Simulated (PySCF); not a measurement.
# C₂H₄Al₂Cl₂: core binding energies at several levels of theory, part 3 of 4

PySCF 2.14.0. Atoms count from 0. The steps go on from the part before.

**6. X-ray photoelectron lines: HF, X2C**

The job: settings as JSON, then the geometry in Å.

```
{"job": {"kind": "xps", "xc": "HF"}, "charge": 0, "multiplicity": 1}
C      3.095361    -0.362375     0.255216
C      2.040099     0.216033     0.051621
Al     0.399965     1.126357    -0.266586
Cl    -0.718917     0.000557    -1.939333
Al    -2.251811    -0.787582    -0.389091
Cl    -1.137727     0.376442     1.278489
H      4.026168    -0.871527     0.435210
H      0.217497     2.672310    -0.472037
H     -1.993891    -2.327645    -0.174885
H     -3.627578    -0.063959    -0.652419
```

Level: delta-SCF UKS HF, pcX-2 on the ionised atom, pcseg-1 elsewhere, spin-free X2C.

What it wrote:

```text
ground state, core basis on atom 0 (C), 151 functions
  cycle   1  E = -1484.18601597  |g| = 3.99e-01
  cycle   2  E = -1484.24879549  |g| = 1.20e-01
  cycle   3  E = -1484.25428902  |g| = 4.30e-02
  cycle   4  E = -1484.25499089  |g| = 1.65e-02
  cycle   5  E = -1484.25506355  |g| = 2.93e-03
  cycle   6  E = -1484.25506772  |g| = 7.10e-04
  cycle   7  E = -1484.25506806  |g| = 2.37e-04
  E(ground) = -1484.25506806 Eh
hole in C 1s of atom 0
  cycle   1  E = -1473.00155020  |g| = 1.48e+00
  cycle   2  E = -1473.23398611  |g| = 9.78e-01
  cycle   3  E = -1473.55054985  |g| = 2.16e-01
  cycle   4  E = -1473.57140919  |g| = 5.44e-02
  cycle   5  E = -1473.57390752  |g| = 2.83e-02
  cycle   6  E = -1473.57657067  |g| = 2.60e-02
  cycle   7  E = -1473.58090598  |g| = 2.34e-02
  cycle   8  E = -1473.58746174  |g| = 1.96e-02
  cycle   9  E = -1473.58741030  |g| = 8.64e-03
  cycle  10  E = -1473.58774368  |g| = 2.31e-03
  cycle  11  E = -1473.58775786  |g| = 1.20e-03
  cycle  12  E = -1473.58776413  |g| = 1.32e-04
  E(ion) = -1473.58776413 Eh   <S^2> = 1.2644   hole on atom = 1.000   binding energy = 290.272 eV
ground state, core basis on atom 1 (C), 151 functions
  cycle   1  E = -1484.25737365  |g| = 2.81e-02
  cycle   2  E = -1484.25746409  |g| = 9.63e-03
  cycle   3  E = -1484.25748056  |g| = 5.80e-03
  cycle   4  E = -1484.25748880  |g| = 2.89e-04
  E(ground) = -1484.25748880 Eh
hole in C 1s of atom 1
  cycle   1  E = -1473.03590653  |g| = 1.49e+00
  cycle   2  E = -1473.25614636  |g| = 9.76e-01
  cycle   3  E = -1473.57731629  |g| = 2.27e-01
  cycle   4  E = -1473.59938618  |g| = 4.90e-02
  cycle   5  E = -1473.60151499  |g| = 2.63e-02
  cycle   6  E = -1473.60375310  |g| = 2.45e-02
  cycle   7  E = -1473.60742691  |g| = 2.22e-02
  cycle   8  E = -1473.61413397  |g| = 1.73e-02
  cycle   9  E = -1473.61406405  |g| = 6.36e-03
  cycle  10  E = -1473.61426453  |g| = 2.91e-03
  cycle  11  E = -1473.61427217  |g| = 2.16e-03
  cycle  12  E = -1473.61429233  |g| = 5.82e-04
  cycle  13  E = -1473.61429397  |g| = 4.56e-05
  E(ion) = -1473.61429397 Eh   <S^2> = 1.2386   hole on atom = 1.000   binding energy = 289.616 eV
ground state, core basis on atom 2 (Al), 162 functions
  cycle   1  E = -1484.30069790  |g| = 6.43e-02
  cycle   2  E = -1484.30092866  |g| = 7.60e-03
  cycle   3  E = -1484.30094186  |g| = 2.91e-03
  cycle   4  E = -1484.30094414  |g| = 8.87e-04
  cycle   5  E = -1484.30094440  |g| = 3.91e-04
  E(ground) = -1484.30094440 Eh
hole in Al 1s of atom 2
  cycle   1  E = -1425.65257606  |g| = 3.96e+00
  cycle   2  E = -1426.52802851  |g| = 9.87e-01
  cycle   3  E = -1426.63477860  |g| = 1.57e-01
  cycle   4  E = -1426.64358141  |g| = 8.23e-02
  cycle   5  E = -1426.64713268  |g| = 9.92e-03
  cycle   6  E = -1426.64719810  |g| = 3.43e-03
  cycle   7  E = -1426.64721363  |g| = 1.29e-03
  cycle   8  E = -1426.64721803  |g| = 6.78e-04
  cycle   9  E = -1426.64721974  |g| = 3.85e-04
  E(ion) = -1426.64721974 Eh   <S^2> = 0.7540   hole on atom = 1.000   binding energy = 1568.838 eV
hole in Al 2p of atom 2
  cycle   1  E = -1481.05028239  |g| = 1.07e+00
  cycle   2  E = -1481.27901693  |g| = 4.01e-01
  cycle   3  E = -1481.31996735  |g| = 9.83e-02
  cycle   4  E = -1481.32436983  |g| = 3.29e-02
  cycle   5  E = -1481.32500629  |g| = 7.72e-03
  cycle   6  E = -1481.32506868  |g| = 3.63e-03
  cycle   7  E = -1481.32509672  |g| = 1.71e-03
  cycle   8  E = -1481.32510593  |g| = 8.82e-04
  cycle   9  E = -1481.32510891  |g| = 6.71e-04
  cycle  10  E = -1481.32511084  |g| = 6.24e-04
  cycle  11  E = -1481.32511305  |g| = 6.02e-04
  cycle  12  E = -1481.32511744  |g| = 5.71e-04
  cycle  13  E = -1481.32512906  |g| = 4.83e-04
  E(ion) = -1481.32512906 Eh   <S^2> = 0.7593   hole on atom = 1.003   binding energy = 80.976 eV
  2p3/2 = 80.880 eV   2p1/2 = 81.284 eV
ground state, core basis on atom 3 (Cl), 162 functions
  cycle   1  E = -1484.43827957  |g| = 1.14e-01
  cycle   2  E = -1484.43849847  |g| = 8.54e-03
  cycle   3  E = -1484.43850797  |g| = 2.43e-03
  cycle   4  E = -1484.43850937  |g| = 1.06e-03
  cycle   5  E = -1484.43850973  |g| = 4.06e-04
  E(ground) = -1484.43850973 Eh
hole in Cl 1s of atom 3
  cycle   1  E = -1379.19636131  |g| = 5.42e+00
  cycle   2  E = -1380.30579130  |g| = 1.14e+00
  cycle   3  E = -1380.42039336  |g| = 1.03e-01
  cycle   4  E = -1380.42228161  |g| = 2.05e-02
  cycle   5  E = -1380.42244515  |g| = 8.42e-03
  cycle   6  E = -1380.42248519  |g| = 1.96e-03
  cycle   7  E = -1380.42248928  |g| = 6.60e-04
  cycle   8  E = -1380.42249013  |g| = 2.75e-04
  E(ion) = -1380.42249013 Eh   <S^2> = 0.7526   hole on atom = 1.000   binding energy = 2830.420 eV
hole in Cl 2p of atom 3
  cycle   1  E = -1476.37731910  |g| = 1.63e+00
  cycle   2  E = -1476.78779365  |g| = 5.60e-01
  cycle   3  E = -1476.83463419  |g| = 3.13e-02
  cycle   4  E = -1476.83502184  |g| = 1.79e-02
  cycle   5  E = -1476.83518087  |g| = 5.59e-03
  cycle   6  E = -1476.83520659  |g| = 1.69e-03
  cycle   7  E = -1476.83521022  |g| = 5.37e-04
  cycle   8  E = -1476.83521078  |g| = 2.52e-04
  E(ion) = -1476.83521078 Eh   <S^2> = 0.7555   hole on atom = 1.001   binding energy = 206.896 eV
  2p3/2 = 206.369 eV   2p1/2 = 207.975 eV
ground state, core basis on atom 4 (Al), 162 functions
  cycle   1  E = -1484.29830526  |g| = 6.43e-02
  cycle   2  E = -1484.29852579  |g| = 7.04e-03
  cycle   3  E = -1484.29853802  |g| = 1.93e-03
  cycle   4  E = -1484.29853940  |g| = 5.41e-04
  cycle   5  E = -1484.29853957  |g| = 1.54e-04
  E(ground) = -1484.29853957 Eh
hole in Al 1s of atom 4
  cycle   1  E = -1425.65917399  |g| = 3.96e+00
  cycle   2  E = -1426.55958817  |g| = 9.66e-01
  cycle   3  E = -1426.64882879  |g| = 7.94e-02
  cycle   4  E = -1426.65102925  |g| = 2.19e-02
  cycle   5  E = -1426.65130287  |g| = 4.76e-03
  cycle   6  E = -1426.65132714  |g| = 2.54e-03
  cycle   7  E = -1426.65133363  |g| = 1.37e-03
  cycle   8  E = -1426.65133848  |g| = 6.01e-04
  cycle   9  E = -1426.65133975  |g| = 1.46e-04
  E(ion) = -1426.65133975 Eh   <S^2> = 0.7543   hole on atom = 1.000   binding energy = 1568.660 eV
hole in Al 2p of atom 4
  cycle   1  E = -1481.05696790  |g| = 1.07e+00
  cycle   2  E = -1481.30292294  |g| = 3.54e-01
  cycle   3  E = -1481.32658649  |g| = 3.66e-02
  cycle   4  E = -1481.32727411  |g| = 1.42e-02
  cycle   5  E = -1481.32743867  |g| = 5.77e-03
  cycle   6  E = -1481.32748917  |g| = 3.80e-03
  cycle   7  E = -1481.32751158  |g| = 1.78e-03
  cycle   8  E = -1481.32752055  |g| = 4.94e-04
  E(ion) = -1481.32752055 Eh   <S^2> = 0.7595   hole on atom = 1.003   binding energy = 80.846 eV
  2p3/2 = 80.755 eV   2p1/2 = 81.160 eV
```

It took 49 s on 1 thread of Arm Neoverse V1, shared host; peak memory 0.64 GiB.

Binding energies by hole, beside the orbital energy of the ground state; the difference holds orbital relaxation and, for a density functional, its self-interaction error:

| hole | stands for | environment | ΔSCF (eV; 2p as the shell's mean) | −ε (eV) | ⟨S²⟩ |
| --- | --- | --- | --- | --- | --- |
| C1s on C0 | C0 | terminal alkyne carbon | 290.27 (doubtful) | 306.2 | 1.264 |
| C1s on C1 | C1 | alkyne carbon | 289.62 (doubtful) | 305.4 | 1.239 |
| Al1s on Al2 | Al2 | aluminium bonded to C, 2 Cl, H, in a 4-membered ring | 1568.84 | 1595.9 | 0.754 |
| Al2p on Al2 | Al2 | aluminium bonded to C, 2 Cl, H, in a 4-membered ring | 81.01 | 88.5 | 0.759 |
| Cl1s on Cl3 | Cl3, Cl5 | chlorine bonded to 2 Al, in a 4-membered ring | 2830.42 | 2863.8 | 0.753 |
| Cl2p on Cl3 | Cl3, Cl5 | chlorine bonded to 2 Al, in a 4-membered ring | 206.90 | 219.4 | 0.755 |
| Al1s on Al4 | Al4 | aluminium bonded to 2 Cl, 2 H, in a 4-membered ring | 1568.66 | 1595.7 | 0.754 |
| Al2p on Al4 | Al4 | aluminium bonded to 2 Cl, 2 H, in a 4-membered ring | 80.89 | 88.3 | 0.760 |

Each hole run stands for the others of its class of like atoms.

Doubtful: the ion did not converge, its hole moved, or its ⟨S²⟩ is well above 0.75.

With the spin-orbit splitting: Al2 2p3/2 80.88, 2p1/2 81.28 eV; Cl3 2p3/2 206.37, 2p1/2 207.97 eV; Al4 2p3/2 80.75, 2p1/2 81.16 eV. The table gives each 2p level as the mean over the whole 2p shell (two parts 2p3/2, one part 2p1/2), which differs a little from the single hole in the log.

**7. Core-electron binding energies: SCAN, X2C**

Same as in step 6 but for these lines:

```diff
@@ -1,2 +1,2 @@
-{"job": {"kind": "xps", "xc": "HF"}, "charge": 0, "multiplicity": 1}
+{"job": {"kind": "xps", "basis": "pcX-1"}, "charge": 0, "multiplicity": 1}
 C      3.095361    -0.362375     0.255216
```

Method: delta-SCF UKS SCAN, pcX-1 on the ionised atom, pcseg-1 elsewhere, spin-free X2C.

What it wrote:

```text
ground state, core basis on atom 0 (C), 130 functions
  cycle   1  E = -1487.20224008  |g| = 4.94e-01
  cycle   2  E = -1487.16134902  |g| = 6.06e-01
  cycle   3  E = -1487.25838422  |g| = 2.36e-01
  cycle   4  E = -1487.27303432  |g| = 5.76e-02
  cycle   5  E = -1487.27398073  |g| = 7.72e-03
  cycle   6  E = -1487.27400300  |g| = 2.35e-03
  cycle   7  E = -1487.27400055  |g| = 7.71e-04
  cycle   8  E = -1487.27399890  |g| = 1.37e-04
  E(ground) = -1487.34931998 Eh
hole in C 1s of atom 0
  cycle   1  E = -1476.01688547  |g| = 1.50e+00
  cycle   2  E = -1471.32227449  |g| = 2.49e+00
  cycle   3  E = -1475.59786897  |g| = 1.05e+00
  cycle   4  E = -1476.47076255  |g| = 4.88e-01
  cycle   5  E = -1476.48853912  |g| = 4.61e-01
  cycle   6  E = -1476.58787267  |g| = 5.12e-02
  cycle   7  E = -1476.59003937  |g| = 1.95e-02
  cycle   8  E = -1476.59053535  |g| = 8.84e-03
  cycle   9  E = -1476.59075623  |g| = 5.51e-03
  cycle  10  E = -1476.59084816  |g| = 3.17e-03
  cycle  11  E = -1476.59087198  |g| = 1.50e-03
  cycle  12  E = -1476.59087564  |g| = 5.95e-04
  cycle  13  E = -1476.59087558  |g| = 1.98e-04
  E(ion) = -1476.66489253 Eh   <S^2> = 0.8587   hole on atom = 1.000   binding energy = 290.738 eV
ground state, core basis on atom 1 (C), 130 functions
  cycle   1  E = -1487.27180974  |g| = 6.81e-02
  cycle   2  E = -1487.26280519  |g| = 1.93e-01
  cycle   3  E = -1487.27288639  |g| = 1.01e-02
  cycle   4  E = -1487.27291300  |g| = 3.67e-03
  cycle   5  E = -1487.27291761  |g| = 5.64e-04
  cycle   6  E = -1487.27291743  |g| = 1.45e-04
  E(ground) = -1487.34818413 Eh
hole in C 1s of atom 1
  cycle   1  E = -1476.03822200  |g| = 1.50e+00
  cycle   2  E = -1470.28670070  |g| = 2.54e+00
  cycle   3  E = -1469.67307762  |g| = 2.26e+00
  cycle   4  E = -1476.37432983  |g| = 6.17e-01
  cycle   5  E = -1476.16858425  |g| = 9.55e-01
  cycle   6  E = -1476.60503094  |g| = 7.94e-02
  cycle   7  E = -1476.60855732  |g| = 3.14e-02
  cycle   8  E = -1476.60942059  |g| = 1.28e-02
  cycle   9  E = -1476.60978995  |g| = 8.48e-03
  cycle  10  E = -1476.61005098  |g| = 5.32e-03
  cycle  11  E = -1476.61010545  |g| = 2.28e-03
  cycle  12  E = -1476.61010898  |g| = 6.33e-04
  cycle  13  E = -1476.61011162  |g| = 2.30e-04
  E(ion) = -1476.68404315 Eh   <S^2> = 0.8590   hole on atom = 1.000   binding energy = 290.186 eV
ground state, core basis on atom 2 (Al), 142 functions
  cycle   1  E = -1487.34670524  |g| = 1.59e-01
  cycle   2  E = -1487.34336352  |g| = 1.24e-01
  cycle   3  E = -1487.33969357  |g| = 1.65e-01
  cycle   4  E = -1487.34731979  |g| = 1.40e-02
  cycle   5  E = -1487.34735540  |g| = 3.23e-03
  cycle   6  E = -1487.34735786  |g| = 4.34e-04
  E(ground) = -1487.38504914 Eh
hole in Al 1s of atom 2
  cycle   1  E = -1428.70676310  |g| = 3.97e+00
  cycle   2  E = -1427.28723959  |g| = 2.37e+00
  cycle   3  E = -1425.15061375  |g| = 1.90e+00
  cycle   4  E = -1429.52289505  |g| = 5.77e-01
  cycle   5  E = -1429.57174304  |g| = 5.00e-01
  cycle   6  E = -1429.70800742  |g| = 1.16e-01
  cycle   7  E = -1429.71621914  |g| = 3.41e-02
  cycle   8  E = -1429.71697455  |g| = 1.14e-02
  cycle   9  E = -1429.71706472  |g| = 3.26e-03
  cycle  10  E = -1429.71706989  |g| = 1.08e-03
  cycle  11  E = -1429.71707219  |g| = 2.32e-04
  E(ion) = -1429.75732545 Eh   <S^2> = 0.7519   hole on atom = 1.000   binding energy = 1568.130 eV
hole in Al 2p of atom 2
  cycle   1  E = -1484.05320427  |g| = 1.08e+00
  cycle   2  E = -1483.67366318  |g| = 1.18e+00
  cycle   3  E = -1484.03156896  |g| = 7.22e-01
  cycle   4  E = -1484.31417422  |g| = 2.19e-01
  cycle   5  E = -1484.33547050  |g| = 8.72e-02
  cycle   6  E = -1484.33966236  |g| = 1.73e-02
  cycle   7  E = -1484.33984209  |g| = 5.63e-03
  cycle   8  E = -1484.33986424  |g| = 1.92e-03
  cycle   9  E = -1484.33986602  |g| = 4.90e-04
  E(ion) = -1484.38443512 Eh   <S^2> = 0.7517   hole on atom = 1.004   binding energy = 81.651 eV
  2p3/2 = 81.711 eV   2p1/2 = 82.211 eV
ground state, core basis on atom 3 (Cl), 142 functions
  cycle   1  E = -1487.45388979  |g| = 3.11e-01
  cycle   2  E = -1487.45364330  |g| = 4.85e-02
  cycle   3  E = -1487.45076423  |g| = 1.13e-01
  cycle   4  E = -1487.45416810  |g| = 2.06e-02
  cycle   5  E = -1487.45427379  |g| = 4.32e-03
  cycle   6  E = -1487.45427581  |g| = 5.89e-04
  cycle   7  E = -1487.45427431  |g| = 1.41e-04
  E(ground) = -1487.51193925 Eh
hole in Cl 1s of atom 3
  cycle   1  E = -1382.21417143  |g| = 5.47e+00
  cycle   2  E = -1382.78992590  |g| = 2.09e+00
  cycle   3  E = -1383.16763650  |g| = 7.74e-01
  cycle   4  E = -1383.22695341  |g| = 6.21e-01
  cycle   5  E = -1383.44477130  |g| = 2.03e-01
  cycle   6  E = -1383.46680198  |g| = 3.58e-02
  cycle   7  E = -1383.46738064  |g| = 1.86e-02
  cycle   8  E = -1383.46759677  |g| = 2.64e-03
  cycle   9  E = -1383.46760095  |g| = 4.61e-04
  E(ion) = -1383.53466470 Eh   <S^2> = 0.7520   hole on atom = 1.000   binding energy = 2829.366 eV
hole in Cl 2p of atom 3
  cycle   1  E = -1479.35373610  |g| = 1.71e+00
  cycle   2  E = -1479.41857091  |g| = 1.19e+00
  cycle   3  E = -1479.74198571  |g| = 3.70e-01
  cycle   4  E = -1479.75665515  |g| = 3.40e-01
  cycle   5  E = -1479.82157960  |g| = 6.85e-02
  cycle   6  E = -1479.82435014  |g| = 1.58e-02
  cycle   7  E = -1479.82450161  |g| = 2.56e-03
  cycle   8  E = -1479.82450353  |g| = 1.00e-03
  cycle   9  E = -1479.82450485  |g| = 3.54e-04
  E(ion) = -1479.89262303 Eh   <S^2> = 0.7515   hole on atom = 1.001   binding energy = 207.332 eV
  2p3/2 = 206.815 eV   2p1/2 = 208.457 eV
ground state, core basis on atom 4 (Al), 142 functions
  cycle   1  E = -1487.34680613  |g| = 1.55e-01
  cycle   2  E = -1487.34687851  |g| = 4.08e-02
  cycle   3  E = -1487.34675965  |g| = 3.24e-02
  cycle   4  E = -1487.34677267  |g| = 2.96e-02
  cycle   5  E = -1487.34701296  |g| = 2.11e-03
  cycle   6  E = -1487.34701392  |g| = 1.66e-04
  E(ground) = -1487.38460616 Eh
hole in Al 1s of atom 4
  cycle   1  E = -1428.71535867  |g| = 3.97e+00
  cycle   2  E = -1424.33376018  |g| = 2.65e+00
  cycle   3  E = -1400.02581126  |g| = 5.50e+00
  cycle   4  E = -1420.60285839  |g| = 2.55e+00
  cycle   5  E = -1429.48428016  |g| = 5.62e-01
  cycle   6  E = -1429.61561328  |g| = 3.67e-01
  cycle   7  E = -1429.67817418  |g| = 2.58e-01
  cycle   8  E = -1429.70742119  |g| = 1.57e-01
  cycle   9  E = -1429.72108923  |g| = 3.36e-02
  cycle  10  E = -1429.72178895  |g| = 7.92e-03
  cycle  11  E = -1429.72182629  |g| = 3.23e-03
  cycle  12  E = -1429.72183358  |g| = 7.11e-04
  cycle  13  E = -1429.72183175  |g| = 2.37e-04
  E(ion) = -1429.76172824 Eh   <S^2> = 0.7521   hole on atom = 1.000   binding energy = 1567.998 eV
hole in Al 2p of atom 4
  cycle   1  E = -1484.06140852  |g| = 1.07e+00
  cycle   2  E = -1479.56743224  |g| = 1.87e+00
  cycle   3  E = -1477.52380768  |g| = 2.36e+00
  cycle   4  E = -1484.20873777  |g| = 4.22e-01
  cycle   5  E = -1484.29780698  |g| = 2.34e-01
  cycle   6  E = -1484.31979350  |g| = 1.91e-01
  cycle   7  E = -1484.32873667  |g| = 1.53e-01
  cycle   8  E = -1484.34290457  |g| = 2.72e-02
  cycle   9  E = -1484.34336496  |g| = 5.22e-03
  cycle  10  E = -1484.34338585  |g| = 1.82e-03
  cycle  11  E = -1484.34338728  |g| = 4.96e-04
  E(ion) = -1484.38742215 Eh   <S^2> = 0.7520   hole on atom = 1.004   binding energy = 81.558 eV
  2p3/2 = 81.636 eV   2p1/2 = 82.150 eV
```

Run time: 35 s. Hardware: 1 thread of Arm Neoverse V1, shared host; peak memory 0.49 GiB.

The holes in one table. −ε is the ground-state orbital energy:

| hole | stands for | environment | ΔSCF (eV; 2p as the shell's mean) | −ε (eV) | ⟨S²⟩ |
| --- | --- | --- | --- | --- | --- |
| C1s on C0 | C0 | terminal alkyne carbon | 290.74 (doubtful) | 273.9 | 0.859 |
| C1s on C1 | C1 | alkyne carbon | 290.19 (doubtful) | 273.3 | 0.859 |
| Al1s on Al2 | Al2 | aluminium bonded to C, 2 Cl, H, in a 4-membered ring | 1568.13 | 1519.6 | 0.752 |
| Al2p on Al2 | Al2 | aluminium bonded to C, 2 Cl, H, in a 4-membered ring | 81.88 | 72.1 | 0.752 |
| Cl1s on Cl3 | Cl3, Cl5 | chlorine bonded to 2 Al, in a 4-membered ring | 2829.37 | 2764.8 | 0.752 |
| Cl2p on Cl3 | Cl3, Cl5 | chlorine bonded to 2 Al, in a 4-membered ring | 207.36 | 194.6 | 0.752 |
| Al1s on Al4 | Al4 | aluminium bonded to 2 Cl, 2 H, in a 4-membered ring | 1568.00 | 1519.4 | 0.752 |
| Al2p on Al4 | Al4 | aluminium bonded to 2 Cl, 2 H, in a 4-membered ring | 81.81 | 71.9 | 0.752 |

Each hole run stands for the others of its class of like atoms.

Doubtful: the ion did not converge, its hole moved, or its ⟨S²⟩ is well above 0.75.

With the spin-orbit splitting: Al2 2p3/2 81.71, 2p1/2 82.21 eV; Cl3 2p3/2 206.82, 2p1/2 208.46 eV; Al4 2p3/2 81.64, 2p1/2 82.15 eV. The table gives each 2p level as the mean over the whole 2p shell (two parts 2p3/2, one part 2p1/2), which differs a little from the single hole in the log.

[end of part 3 of 4]
